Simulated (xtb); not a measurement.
# C2H5BrClSi (SMILES ClCC[SiH]Br): GFN1-xTB

Aim: the vertical ionisation energy of C2H5BrClSi at GFN1-xTB, from 2 runs. 

The results are computed with xtb 6.7.1.

19 further runs of the same task are left out: 19 set aside as unsound or not needed.

## Step 1: The structure to begin with

C2H5BrClSi: 10 atoms, total charge 0, spin state doublet. SMILES: `ClCC[SiH]Br`. The shape is that of a GFN2-xTB optimisation. This is one conformer, not always the lowest.

Bond lengths: Cl1–C2 1.789 Å, C2–C3 1.517 Å, C3–Si4 1.907 Å, Si4–Br5 2.246 Å, C2–H6 1.091 Å, C2–H7 1.091 Å, C3–H8 1.090 Å, C3–H9 1.093 Å, Si4–H10 1.453 Å. Some angles: Cl1–C2–C3 110.5°, C2–C3–Si4 112.0°, C3–Si4–Br5 106.6°, Cl1–C2–H6 106.7°, Cl1–C2–H7 106.6°, C3–C2–H6 111.7°, C3–C2–H7 111.7°, C2–C3–H8 109.5°, C2–C3–H9 108.0°, Si4–C3–H8 109.5°.

## Step 2: Energy and forces at GFN1-xTB

File mol.coord:

```
$coord
      3.632715015674     -1.004370537977     -1.475724925243  cl
      1.710844649669     -0.390190650213      1.236126549901  c
     -1.022115066288     -1.071966041455      0.706530803475  c
     -2.358756148758      0.782516690946     -2.080361696078  si
     -2.004300219562      4.892973368187     -1.082246151573  br
      1.925215181246      1.613126911764      1.674599702598  h
      2.490394470599     -1.514294235446      2.779333595055  h
     -1.165809840804     -3.091062816573      0.322084920681  h
     -2.115850752698     -0.695116857682      2.416808535306  h
     -1.092318391817      0.478384168449     -4.497132436862  h
$end
```

On the command line:

```sh
$ xtb mol.coord --grad -u 1 --gfn 1 > out.txt 2> xtb.err
```

The log of the run:

```text
* xtb version 6.7.1
[...]
          :  # basis functions                  48          :
[...]
          :  # electrons                        31          :
[...]
          :  Hamiltonian                  GFN1-xTB          :
[...]
          :  net charge                          0          :
          :  unpaired electrons                  1          :
[...]
   *** convergence criteria satisfied after 11 iterations ***
[...]
         ::                     SUMMARY                     ::
         :::::::::::::::::::::::::::::::::::::::::::::::::::::
         :: total energy             -16.885352198538 Eh    ::
         :: gradient norm              0.020846871549 Eh/a0 ::
         :: HOMO-LUMO gap              3.174997016487 eV    ::
         ::.................................................::
         :: SCC energy               -17.000325609453 Eh    ::
         :: -> electrostatic           0.004575163626 Eh    ::
         :: repulsion energy           0.119903760253 Eh    ::
         :: dispersion energy         -0.004930349338 Eh    ::
         :: halogen bond corr.         0.000000000000 Eh    ::
         :: add. restraining           0.000000000000 Eh    ::
         :: total charge               0.000000000000 e     ::
         :::::::::::::::::::::::::::::::::::::::::::::::::::::
[...]
        16        1.0000           -0.3201240              -8.7110 (HOMO)
        17                         -0.2034450              -5.5360 (LUMO)
[...]
     #   Z sym  total        # sym  WBO       # sym  WBO       # sym  WBO
 ---------------------------------------------------------------------------
     1  17 cl   1.051 --     2 c    0.927
     2   6 c    3.943 --     3 c    0.996     6 h    0.984     7 h    0.984
                             1 cl   0.927
     3   6 c    3.952 --     2 c    0.996     4 si   0.995     8 h    0.945
                             9 h    0.935
     4  14 si   3.616 --     5 br   1.462     3 c    0.995    10 h    0.943
     5  35 br   1.550 --     4 si   1.462
     6   1 h    1.022 --     2 c    0.984
     7   1 h    1.019 --     2 c    0.984
     8   1 h    1.012 --     3 c    0.945
     9   1 h    1.011 --     3 c    0.935
    10   1 h    1.014 --     4 si   0.943
 ---------------------------------------------------------------------------
[...]
          | TOTAL ENERGY              -16.885352198538 Eh   |
          | GRADIENT NORM               0.020846871549 Eh/α |
          | HOMO-LUMO GAP               3.174997016487 eV   |
           -------------------------------------------------
[...]
```

Standard error:

```text
normal termination of xtb
```

Run time: 0.076 s. Hardware: 1 thread of Intel Xeon Platinum 8259CL at 2.50GHz (Skylake/Cascade Lake), shared host.

## Step 3: The singlet cation at the same level

File struc.xyz:

```xyz
10
C2H5BrClSi
Cl     1.92235000    -0.53149000    -0.78092000
C      0.90534000    -0.20648000     0.65413000
C     -0.54088000    -0.56726000     0.37388000
Si    -1.24820000     0.41409000    -1.10088000
Br    -1.06063000     2.58925000    -0.57270000
H      1.01878000     0.85363000     0.88616000
H      1.31786000    -0.80133000     1.47076000
H     -0.61692000    -1.63572000     0.17044000
H     -1.11966000    -0.36784000     1.27892000
H     -0.57803000     0.25315000    -2.37978000
```

On the command line:

```sh
$ xtb struc.xyz --json --gfn 1 --grad --chrg 1 -P 1 | tee run.log
```

The log of the run:

```text
* xtb version 6.7.1
[...]
          :  # basis functions                  48          :
[...]
          :  # electrons                        30          :
[...]
          :  Hamiltonian                  GFN1-xTB          :
[...]
          :  net charge                          1          :
          :  unpaired electrons                  0          :
[...]
   *** convergence criteria satisfied after 13 iterations ***
[...]
         ::                     SUMMARY                     ::
         :::::::::::::::::::::::::::::::::::::::::::::::::::::
         :: total energy             -16.457236375209 Eh    ::
         :: gradient norm              0.058089884727 Eh/a0 ::
         :: HOMO-LUMO gap              1.692403104967 eV    ::
         ::.................................................::
         :: SCC energy               -16.572209786128 Eh    ::
         :: -> electrostatic           0.097417340473 Eh    ::
         :: repulsion energy           0.119903760257 Eh    ::
         :: dispersion energy         -0.004930349338 Eh    ::
         :: halogen bond corr.         0.000000000000 Eh    ::
         :: add. restraining           0.000000000000 Eh    ::
         :: total charge               1.000000000000 e     ::
         :::::::::::::::::::::::::::::::::::::::::::::::::::::
[...]
        15        2.0000           -0.6011638             -16.3585 (HOMO)
        16                         -0.5389691             -14.6661 (LUMO)
[...]
     #   Z sym  total        # sym  WBO       # sym  WBO       # sym  WBO
 ---------------------------------------------------------------------------
     1  17 Cl   1.143 --     2 C    0.954     4 Si   0.120
     2   6 C    3.958 --     6 H    0.978     3 C    0.971     7 H    0.966
                             1 Cl   0.954
     3   6 C    3.993 --     4 Si   1.041     2 C    0.971     8 H    0.920
                             9 H    0.910
     4  14 Si   3.745 --     5 Br   1.502     3 C    1.041    10 H    0.864
                             1 Cl   0.120
     5  35 Br   1.637 --     4 Si   1.502
     6   1 H    1.012 --     2 C    0.978
     7   1 H    1.006 --     2 C    0.966
     8   1 H    0.999 --     3 C    0.920
     9   1 H    0.992 --     3 C    0.910
    10   1 H    1.001 --     4 Si   0.864
[...]
          | TOTAL ENERGY              -16.457236375209 Eh   |
          | GRADIENT NORM               0.058089884727 Eh/α |
          | HOMO-LUMO GAP               1.692403104967 eV   |
           -------------------------------------------------
[...]
```

Standard error:

```text
normal termination of xtb
```

Wall time 0.055 s (1 thread of Intel Xeon Platinum 8259CL at 2.50GHz (Skylake/Cascade Lake), shared host).

## Step 4: Outcome

Level: GFN1-xTB.

| quantity | value |
| --- | --- |
| doublet C2H5BrClSi: total energy | -16.88535 Eh |
| doublet C2H5BrClSi: dipole moment | 2.61 D |
| doublet C2H5BrClSi: HOMO energy (partly filled) | -8.71 eV |
| doublet C2H5BrClSi: LUMO energy | -5.54 eV |
| doublet C2H5BrClSi: dispersion energy | -12.94 kJ/mol |
| doublet C2H5BrClSi: largest force on an atom | 0.794 eV/Å |
| singlet cation: total energy | -16.45724 Eh |
| singlet cation: HOMO energy | -16.36 eV |
| singlet cation: LUMO energy | -14.67 eV |
| singlet cation: HOMO–LUMO gap | 1.69 eV |
| singlet cation: dispersion energy | -12.94 kJ/mol |
| singlet cation: largest force on an atom | 2.367 eV/Å |
| vertical ionisation energy (to the singlet cation) | 11.650 eV |

What this shows: The vertical ionisation energy comes to 11.65 eV (269 kcal/mol). The largest force (doublet C2H5BrClSi) is 0.79 eV/Å: the shape isn't a stationary point for this species at this level. Only the singlet of the ionised species was computed; a triplet could lie lower. xTB total energies overstate such differences by several eV unless an empirical shift is taken off; none is applied here. Mulliken charges (singlet cation) run from -0.09 on C3 to +0.63 on Si4.
